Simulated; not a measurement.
# Os2Se: a trial structure relaxed

Aim: relax Os2Se from this start, 2H molybdenite type (P6_3/mmc, No. 194), and see where it ends.

Computed with an electronic-structure code (DFT PBE, scalar-relativistic, plane waves, PAW, unless a step's input says otherwise).

## 1. Starting point

Symmetry: P6_3/mmc, No. 194, hexagonal system. The conventional cell has a = 3.087 Å, b = 3.087 Å, c = 12.008 Å, α = 90.00°, β = 90.00°, γ = 120.00°. Os (site symmetry 3m) is surrounded by 3 Se at 2.31 Å. Se (site symmetry -6m2) has 6 Os at 2.31 Å as nearest neighbours.

Structure file:

```
CELL_PARAMETERS angstrom
3.08711 0.00000 0.00000
-1.54356 2.67352 0.00000
0.00000 0.00000 12.00760
ATOMIC_POSITIONS crystal
Os 0.33333 0.66667 0.62750
Os 0.66667 0.33333 0.12750
Os 0.33333 0.66667 0.87250
Os 0.66667 0.33333 0.37250
Se 0.33333 0.66667 0.25000
Se 0.66667 0.33333 0.75000
```

## 2. Probe: one point at the start

Contents of input.yaml:

```yaml
crystal:
  lattice:
    - [3.0871126972, 0.0, 0.0]
    - [-1.5435563486, 2.6735180202, 0.0]
    - [0.0, 0.0, 12.0076024616]
  atoms:
    - { symbol: Os, position: [0.3333333333, 0.6666666667, 0.6275], spin: 1.0 }
    - { symbol: Os, position: [0.6666666667, 0.3333333333, 0.1275], spin: 1.0 }
    - { symbol: Os, position: [0.3333333333, 0.6666666667, 0.8725], spin: 1.0 }
    - { symbol: Os, position: [0.6666666667, 0.3333333333, 0.3725], spin: 1.0 }
    - { symbol: Se, position: [0.3333333333, 0.6666666667, 0.25] }
    - { symbol: Se, position: [0.6666666667, 0.3333333333, 0.75] }
basis:
  ecutwfc: 420
kpoints:
  mp_grid: { grid: [6, 6, 2] }
hamiltonian:
  xc: pbe
scf:
  occupations: { method: gaussian, width: 0.1 }
  lower_state_search: "off"
output:
  forces: true
  stress: true
  eigenvalues: true
  populations: true
magnetization:
  spin_polarized: true
```

Launch:

```sh
> dft run input.yaml --threads 1 --pin off --max-ram 2560MiB --backend cpu --events-out ev --progress --plain --runs-dir out
```

What it wrote (excerpt; [...] marks lines left out):

```text
[...]
SCF converged after 14 iterations
Magnetization: -0.0000 μB (48.0000 up, 48.0000 down)
Absolute magnetization: 0.0000 μB (∫|ρ↑−ρ↓|, with the PAW one-centre terms)
Spin contamination: 0.0000 ħ² per cell (⟨S²⟩ above its minimum at these occupations)
Per-site moments (μB) at R_I (Å): [(4.4789422081402013e-7, 0.9532583004996228), (4.478942206975752e-7, 0.9532583004996228), (4.4789422078415227e-7, 0.953258300499623), (4.478942207521549e-7, 0.9532583004996226), (-8.713093639780248e-7, 0.9532583004996226), (-8.713093640353067e-7, [...]
Free energy (F): -56466.178833 eV
[...]
E sigma→0 (E₀):  -56466.175806 eV
Entropy (-TS):   -0.006054 eV (-1.009 meV/atom)
[...]
  atom   4  Os    -0.00000000     0.00000000     5.43961618
  atom   5  Se    -0.00000000     0.00000000     0.00000000
  atom   6  Se    -0.00000000    -0.00000000     0.00000000
[...]
--- Stress (GPa, compression-positive) ---
       19.011012       0.000000       0.000000
       -0.000000      19.011012       0.000000
        0.000000       0.000000      19.997350
  P = ⅓ Tr σ = 19.3398 GPa (193.398 kbar)
--- Band table (eV; the first three rows and the last of 28) ---
[...]
--- Löwdin populations: 6 sites ---
  site symbol       q [e]    m [muB]
     0     Os     15.9635     0.0000
     1     Os     15.9635     0.0000
     2     Os     15.9635     0.0000
     3     Os     15.9635     0.0000
     4     Se     15.6086    -0.0000
     5     Se     15.6086    -0.0000
  spilling = 0.009674 (of n_electrons = 96.000000)
```

Run time: 20 s. Hardware: 1 thread of Arm Neoverse V1, shared host; peak memory 0.45 GiB.

Per atom:

```
atom  Löwdin electrons
 Os1             15.96
 Os2             15.96
 Os3             15.96
 Os4             15.96
 Se5             15.61
 Se6             15.61
```

The Löwdin counts miss 0.93 of the 96 electrons, which the atomic orbitals do not span, so they are no charges.

The probe gives pressure 19.3 GPa, largest force 5.44 eV/Å, gap on this mesh none (metal). Stress or forces are large, so a loose relaxation on a coarse mesh comes first.

[end of part 1 of 3]
